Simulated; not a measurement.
# Zn3P: candidate structures, part 2 of 4

Which of 2 starting structures gives the lowest energy for Zn3P? Each is relaxed alike.

DFT PBE, scalar-relativistic, plane waves, PAW. Earlier steps stand in the parts before.

## Step 4: Reference for the rattle test (candidate A)


File input.yaml:

```yaml
crystal:
  lattice:
    - [-3.1858658381, 0.0, -3.1858658381]
    - [-3.1858658381, -3.1858658381, 0.0]
    - [-6.3717316763, 3.1858658381, 3.1858658381]
  atoms:
    - { symbol: Zn, position: [0.25, 0.25, 0.25] }
    - { symbol: Zn, position: [0.75, 0.75, 0.75] }
    - { symbol: Zn, position: [0.625, 0.625, 0.125] }
    - { symbol: Zn, position: [0.125, 0.125, 0.625] }
    - { symbol: Zn, position: [0.875, 0.875, 0.375] }
    - { symbol: Zn, position: [0.375, 0.375, 0.875] }
    - { symbol: P, position: [0.5, 0.5, 0.5] }
    - { symbol: P, position: [1.0, 1.0, 1.0] }
basis:
  ecutwfc: 420
kpoints:
  mp_grid: { grid: [6, 6, 6] }
hamiltonian:
  xc: pbe
scf:
  occupations: { method: gaussian, width: 0.1 }
output:
  forces: true
  stress: true
  eigenvalues: true
```

On the command line:

```bash
dft run input.yaml --threads 1 --pin off --max-ram 2560MiB --backend cpu --events-out ev --progress --plain --runs-dir out
```

The program printed (excerpt; [...] marks lines left out):

```text
[...]
SCF converged after 7 iterations
Free energy (F): -21423.375173 eV
[...]
E sigma→0 (E₀):  -21423.360563 eV
Entropy (-TS):   -0.029220 eV (-3.652 meV/atom)
Fermi energy:    10.085902 eV
[...]
--- Forces (eV/Å), atoms counted from 1 ---
  atom   1  Zn     0.00000000     0.00000000     0.00000000
  atom   2  Zn     0.00000000     0.00000000     0.00000000
  atom   3  Zn     0.01662563    -0.01662563    -0.01662563
[...]
  atom   5  Zn    -0.01662563     0.01662563     0.01662563
  atom   6  Zn    -0.01662563     0.01662563     0.01662563
  atom   7  P     -0.00000000     0.00000000     0.00000000
  atom   8  P     -0.00000000     0.00000000     0.00000000
[...]
--- Stress (GPa, compression-positive) ---
        0.138154       0.542453       0.542453
        0.542453       0.138154      -0.542453
        0.542453      -0.542453       0.138154
  P = ⅓ Tr σ = 0.1382 GPa (1.382 kbar)
--- Band table (eV; the first three rows and the last of 32) ---
[...]
```

Run time: 23 s. Hardware: 1 thread of Intel Xeon Platinum 8259CL at 2.50GHz (Skylake/Cascade Lake), shared host; peak memory 0.51 GiB.

The cell is 2 times the relaxed one, so that distortions of longer period can show.

## Step 5: Rattled and relaxed without symmetry (candidate A)

Atoms are moved at random (σ = 0.15 Å a coordinate) and the cell is strained at random by about 1.5 %.

File input.yaml:

```yaml
crystal:
  lattice:
    - [-3.2238522913, -0.0272988222, -3.2683109752]
    - [-3.2496771, -3.2376322709, -0.0014740134]
    - [-6.4296437924, 3.1693958767, 3.2775490073]
  atoms:
    - { symbol: Zn, position: [0.2585024799, 0.2717958494, 0.2110777278] }
    - { symbol: Zn, position: [0.8170055024, 0.729502281, 0.7244797363] }
    - { symbol: Zn, position: [0.6042785022, 0.5979724478, 0.1197887528] }
    - { symbol: Zn, position: [0.1252448807, 0.1911388627, 0.6355431277] }
    - { symbol: Zn, position: [0.8432939816, 0.8550863388, 0.3884874531] }
    - { symbol: Zn, position: [0.3205703068, 0.4224694979, 0.8805893238] }
    - { symbol: P, position: [0.4983239691, 0.4725898158, 0.5163826513] }
    - { symbol: P, position: [1.0327803773, 0.9594449065, 1.0236512272] }
basis:
  ecutwfc: 420
kpoints:
  mp_grid: { grid: [6, 6, 6] }
hamiltonian:
  xc: pbe
scf:
  occupations: { method: gaussian, width: 0.1 }
output:
  forces: true
  stress: true
  eigenvalues: true
relax:
  adjacent_minimum: "off"
  f_tol: 0.015
  max_steps: 120
  cell: { stress_tol: 0.15 }
```

On the command line:

```bash
dft run input.yaml --threads 1 --pin off --max-ram 2560MiB --backend cpu --events-out ev --progress --plain --runs-dir out
```

The program printed:

```text
Warning: RAYON_NUM_THREADS=1 ignored (pool sized by the plan → 1); use --threads N
Engine: dft, x86_64-unknown-linux-gnu
Pseudopotentials: kind: paw
Pseudopotential: Zn, paw, valence charge 12, recommended cutoff 420 eV (normal), Zn.paw
Pseudopotential: P, paw, valence charge 5, recommended cutoff 420 eV (normal), P.paw
Functional definition: PBE
  parameter kappa = 0.804
  parameter beta = 0.06672455060314922
  exchange = pbe_x(kappa = kappa, mu = beta*pi^2/3)
  correlation = pbe_c(beta = beta)
Crystal: 8 atoms, lattice volume = 135.602 Å³
Basis set: ecut = 420 eV, 2669 PW (Γ), exchange–correlation on 64×64×108 points (8 copies of the dense FFT grid, shifted against one another)
Bands: 50, of which v1, the nominal top of the filled ones, is band 41 counted from 1 (40 counted from 0)
Symmetry: 1 space group operations
Space group: P1 (ITA 1), of the structure as read, at distance tolerance 5.1e-5 Å
k-points: 112 of 216 (time reversal used)
Non-local potential: Zn, projectors of the file, l = 0: 2, l = 1: 2, l = 2: 3, l = 3: 1
Non-local potential: P, projectors of the file, l = 0: 2, l = 1: 2, l = 2: 2
PAW form: soft (Blöchl's): semilocal exchange-correlation on the pseudo side does not see the compensation charge
PAW one-centre angular grid: Zn, 590 points (default); XC on 64 Gauss nodes
PAW one-centre angular grid: P, 110 points (default); XC on 64 Gauss nodes
Initial density: superposition of atomic densities (neutral atoms: chi_scale 0, normalization atom), corrected by the library's trained network
Initial wavefunctions: pseudopotential atomic-orbital guess
Functional: x = pbe(κ = 0.804, μ = 0.2195149727645171), c = pbe(β = 0.06672455060314922)
SCF iter   1: F=—  HF=-21422.814697 eV  |F-HF|=—  |Δ(HF+E_count)|=         —  Δρ=2.59e-3  dr2=1.50e-2  ethr=1.77e-3  ⟨swp⟩=11.5  Hψ=30174  notcnv=0  defer=16
preconditioner: auto → Kerker (q_TF=auto, 2.509 Å⁻¹)  [metal: Δε(μ)=0.008 eV  Ē_g=9.364 eV  σ=0.100 eV  W_gap=0.05  n_scr=30 (ndim 8)  ℏωp=28.9 eV  f_vac=0.000  D(μ)=4.54/eV (n_scr^D=28)]
SCF iter   2: F=—  HF=-21422.813172 eV  |F-HF|=—  |Δ(HF+E_count)|=   1.52e-3  Δρ=1.24e-3  dr2=3.68e-3  ethr=1.83e-5  ⟨swp⟩=2.0  Hψ=7698  notcnv=0  defer=19
SCF iter   3: F=—  HF=-21422.812769 eV  |F-HF|=—  |Δ(HF+E_count)|=   4.04e-4  Δρ=7.30e-4  dr2=4.80e-4  ethr=4.49e-6  ⟨swp⟩=2.2  Hψ=9410  notcnv=0  defer=19
SCF iter   4: F=—  HF=-21422.812527 eV  |F-HF|=—  |Δ(HF+E_count)|=   2.42e-4  Δρ=2.13e-4  dr2=7.32e-5  ethr=5.85e-7  ⟨swp⟩=2.0  Hψ=9494  notcnv=0  defer=19
SCF iter   5: F=—  HF=-21422.812512 eV  |F-HF|=—  |Δ(HF+E_count)|=   1.47e-5  Δρ=7.21e-5  dr2=6.99e-6  ethr=8.92e-8  ⟨swp⟩=2.0  Hψ=9963  notcnv=0  defer=19
SCF iter   6: F=—  HF=-21422.812511 eV  |F-HF|=—  |Δ(HF+E_count)|=   3.87e-7  Δρ=2.82e-5  dr2=1.02e-6  ethr=8.52e-9  ⟨swp⟩=2.1  Hψ=9273  notcnv=0  defer=19
SCF iter   7: F=—  HF=-21422.812511 eV  |F-HF|=—  |Δ(HF+E_count)|=   4.52e-8  Δρ=2.34e-5  dr2=4.68e-7  ethr=1.24e-9  ⟨swp⟩=2.0  Hψ=9953  notcnv=0  defer=19
SCF iter   8: F=-21422.812511 eV  HF=-21422.812511 eV  |F-HF|=2.90e-8  |Δ(HF+E_count)|=   2.45e-7  Δρ=6.35e-6  dr2=5.60e-8  ethr=1.22e-10  ⟨swp⟩=9.2  Hψ=30130  notcnv=0
SCF 1 converged in 8 iterations: F = -21422.812511 eV  dr2 = 5.60e-8
relax step   1: F+E_penalty+E_count = -21422.81251116 eV  Δ(F+E_penalty+E_count) = +0.000e0 eV  max|allowed force component| = 1.197e0 eV/Å  Δτ_max = 0.0000 Å  P = +0.590 GPa  Ω = 135.602 Å³  (8 SCF iters, dr2 threshold 1.00e-7 eV, accepted)
Crystal: 8 atoms, lattice volume = 128.054 Å³
Basis set: ecut = 420 eV, 2501 PW (Γ), exchange–correlation on 64×64×108 points (8 copies of the dense FFT grid, shifted against one another)
Initial density: handed on by an earlier stage of this run
Initial wavefunctions: those handed on with the density
iter 1 solved again at ethr=2.02e-5 eV; its pass at ethr=3.10e-3 eV (dr2=1.66e-2 eV) is discarded
SCF iter   1: F=—  HF=-21423.221749 eV  |F-HF|=—  |Δ(HF+E_count)|=         —  Δρ=4.38e-3  dr2=1.68e-2  ethr=2.02e-5  ⟨swp⟩=2.0  Hψ=35800  notcnv=0
preconditioner: auto → Kerker (q_TF=auto, 2.533 Å⁻¹)  [metal: Δε(μ)=0.011 eV  Ē_g=9.526 eV  σ=0.100 eV  W_gap=0.06  n_scr=28 (ndim 8)  ℏωp=29.7 eV  f_vac=0.000  D(μ)=3.94/eV (n_scr^D=28)]
[... 4 lines left out ...]
SCF iter   6: F=—  HF=-21423.219515 eV  |F-HF|=—  |Δ(HF+E_count)|=   2.66e-7  Δρ=7.91e-5  dr2=5.72e-6  ethr=1.15e-8  ⟨swp⟩=2.0  Hψ=10061  notcnv=0
SCF iter   7: F=-21423.219512 eV  HF=-21423.219512 eV  |F-HF|=5.22e-8  |Δ(HF+E_count)|=   3.28e-6  Δρ=1.72e-5  dr2=3.26e-7  ethr=9.76e-10  ⟨swp⟩=5.8  Hψ=30027  notcnv=0
SCF 2 converged in 7 iterations: F = -21423.219512 eV  dr2 = 3.26e-7
relax step   2: F+E_penalty+E_count = -21423.21951185 eV  Δ(F+E_penalty+E_count) = -4.070e-1 eV  max|allowed force component| = 7.491e-1 eV/Å  Δτ_max = 0.1252 Å  P = +2.752 GPa  Ω = 128.054 Å³  energy of the carried Pulay correction = +4.042e-3 eV  (7 SCF iters, dr2 threshold 8.00e-7 eV, accepted)
Crystal: 8 atoms, lattice volume = 129.963 Å³
Basis set: ecut = 420 eV, 2547 PW (Γ), exchange–correlation on 64×64×108 points (8 copies of the dense FFT grid, shifted against one another)
iter 1 solved again at ethr=6.22e-5 eV; its pass at ethr=3.10e-3 eV (dr2=5.10e-2 eV) is discarded
SCF iter   1: F=—  HF=-21423.592591 eV  |F-HF|=—  |Δ(HF+E_count)|=         —  Δρ=6.43e-3  dr2=5.16e-2  ethr=6.22e-5  ⟨swp⟩=2.1  Hψ=39672  notcnv=0
preconditioner: auto → Kerker (q_TF=auto, 2.527 Å⁻¹)  [metal: Δε(μ)=0.009 eV  Ē_g=9.549 eV  σ=0.100 eV  W_gap=0.05  n_scr=28 (ndim 8)  ℏωp=29.5 eV  f_vac=0.000  D(μ)=3.47/eV (n_scr^D=28)]
SCF iter   2: F=—  HF=-21423.588524 eV  |F-HF|=—  |Δ(HF+E_count)|=   4.07e-3  Δρ=3.89e-3  dr2=2.04e-2  ethr=6.22e-5  ⟨swp⟩=1.0  Hψ=5600  notcnv=0
SCF iter   3: F=—  HF=-21423.588892 eV  |F-HF|=—  |Δ(HF+E_count)|=   3.68e-4  Δρ=1.96e-3  dr2=3.21e-3  ethr=2.49e-5  ⟨swp⟩=2.0  Hψ=9974  notcnv=0
SCF iter   4: F=—  HF=-21423.586639 eV  |F-HF|=—  |Δ(HF+E_count)|=   2.25e-3  Δρ=5.89e-4  dr2=4.13e-4  ethr=3.91e-6  ⟨swp⟩=3.0  Hψ=13869  notcnv=0
SCF iter   5: F=—  HF=-21423.586609 eV  |F-HF|=—  |Δ(HF+E_count)|=   3.00e-5  Δρ=1.90e-4  dr2=5.69e-5  ethr=5.04e-7  ⟨swp⟩=3.0  Hψ=10419  notcnv=0
SCF iter   6: F=—  HF=-21423.586598 eV  |F-HF|=—  |Δ(HF+E_count)|=   1.14e-5  Δρ=7.33e-5  dr2=6.73e-6  ethr=6.94e-8  ⟨swp⟩=2.0  Hψ=9968  notcnv=0
SCF iter   7: F=—  HF=-21423.586599 eV  |F-HF|=—  |Δ(HF+E_count)|=   1.38e-6  Δρ=6.70e-5  dr2=3.61e-6  ethr=8.21e-9  ⟨swp⟩=3.4  Hψ=14264  notcnv=0
```

It took 7.1 min on 1 thread of Intel Xeon Platinum 8259CL at 2.50GHz (Skylake/Cascade Lake), shared host.

The run hit its time limit, so its numbers aren't used.

## Step 6: Candidate B: Na3As type (P6_3/mmc, No. 194)

The structure is hexagonal, space group P6_3/mmc (No. 194). Conventional cell: a = 4.497 Å, b = 4.497 Å, c = 7.856 Å, α = 90.00°, β = 90.00°, γ = 120.00°. Zn (site symmetry -6m2) is surrounded by 3 P at 2.60 Å and 6 Zn at 2.91 Å. Zn (site symmetry 3m) has 4 P at 2.62 to 2.91 Å and 7 Zn at 2.62 to 2.91 Å as nearest neighbours. P (site symmetry -6m2) has 11 Zn at 2.60 to 2.91 Å as nearest neighbours.

```
CELL_PARAMETERS angstrom
4.49698 0.00000 0.00000
-2.24849 3.89450 0.00000
0.00000 0.00000 7.85633
ATOMIC_POSITIONS crystal
Zn 0.00000 0.00000 0.25000
Zn 0.00000 0.00000 0.75000
Zn 0.33333 0.66667 0.58330
Zn 0.66667 0.33333 0.08330
Zn 0.33333 0.66667 0.91670
Zn 0.66667 0.33333 0.41670
P 0.33333 0.66667 0.25000
P 0.66667 0.33333 0.75000
```

## Step 7: Probe: one point at the start (candidate B)

File input.yaml:

```yaml
crystal:
  lattice:
    - [4.4969781632, 0.0, 0.0]
    - [-2.2484890816, 3.8944973296, 0.0]
    - [0.0, 0.0, 7.8563318911]
  atoms:
    - { symbol: Zn, position: [0.0, 0.0, 0.25] }
    - { symbol: Zn, position: [0.0, 0.0, 0.75] }
    - { symbol: Zn, position: [0.3333333333, 0.6666666667, 0.5833] }
    - { symbol: Zn, position: [0.6666666667, 0.3333333333, 0.0833] }
    - { symbol: Zn, position: [0.3333333333, 0.6666666667, 0.9167] }
    - { symbol: Zn, position: [0.6666666667, 0.3333333333, 0.4167] }
    - { symbol: P, position: [0.3333333333, 0.6666666667, 0.25] }
    - { symbol: P, position: [0.6666666667, 0.3333333333, 0.75] }
basis:
  ecutwfc: 420
kpoints:
  mp_grid: { grid: [6, 6, 2] }
hamiltonian:
  xc: pbe
scf:
  occupations: { method: gaussian, width: 0.1 }
  lower_state_search: "off"
output:
  forces: true
  stress: true
  eigenvalues: true
```

On the command line:

```bash
dft run input.yaml --threads 1 --pin off --max-ram 2560MiB --backend cpu --events-out ev --progress --plain --runs-dir out
```

The program printed (excerpt; [...] marks lines left out):

```text
[...]
SCF converged after 8 iterations
Free energy (F): -21423.371509 eV
[...]
E sigma→0 (E₀):  -21423.359047 eV
Entropy (-TS):   -0.024922 eV (-3.115 meV/atom)
Fermi energy:    9.266269 eV
[...]
--- Forces (eV/Å), atoms counted from 1 ---
  atom   1  Zn    -0.00000000     0.00000000     0.00000000
  atom   2  Zn     0.00000000    -0.00000000     0.00000000
  atom   3  Zn    -0.00000000     0.00000000    -0.19506328
[...]
  atom   5  Zn     0.00000000     0.00000000     0.19506328
  atom   6  Zn    -0.00000000    -0.00000000     0.19506328
  atom   7  P      0.00000000     0.00000000     0.00000000
  atom   8  P      0.00000000    -0.00000000     0.00000000
[...]
--- Stress (GPa, compression-positive) ---
        1.785653      -0.000000       0.000000
       -0.000000       1.785653       0.000000
        0.000000       0.000000      -2.536597
  P = ⅓ Tr σ = 0.3449 GPa (3.449 kbar)
--- Band table (eV; the first three rows and the last of 14) ---
[...]
```

Wall time 12 s (1 thread of Intel Xeon Platinum 8259CL at 2.50GHz (Skylake/Cascade Lake), shared host); peak memory 0.47 GiB.

From the probe: pressure 0.3 GPa, largest force 0.20 eV/Å, gap on this mesh none (metal). By this gap the next run takes a mesh of 12×12×6.

(Part 2 of 4 ends here.)
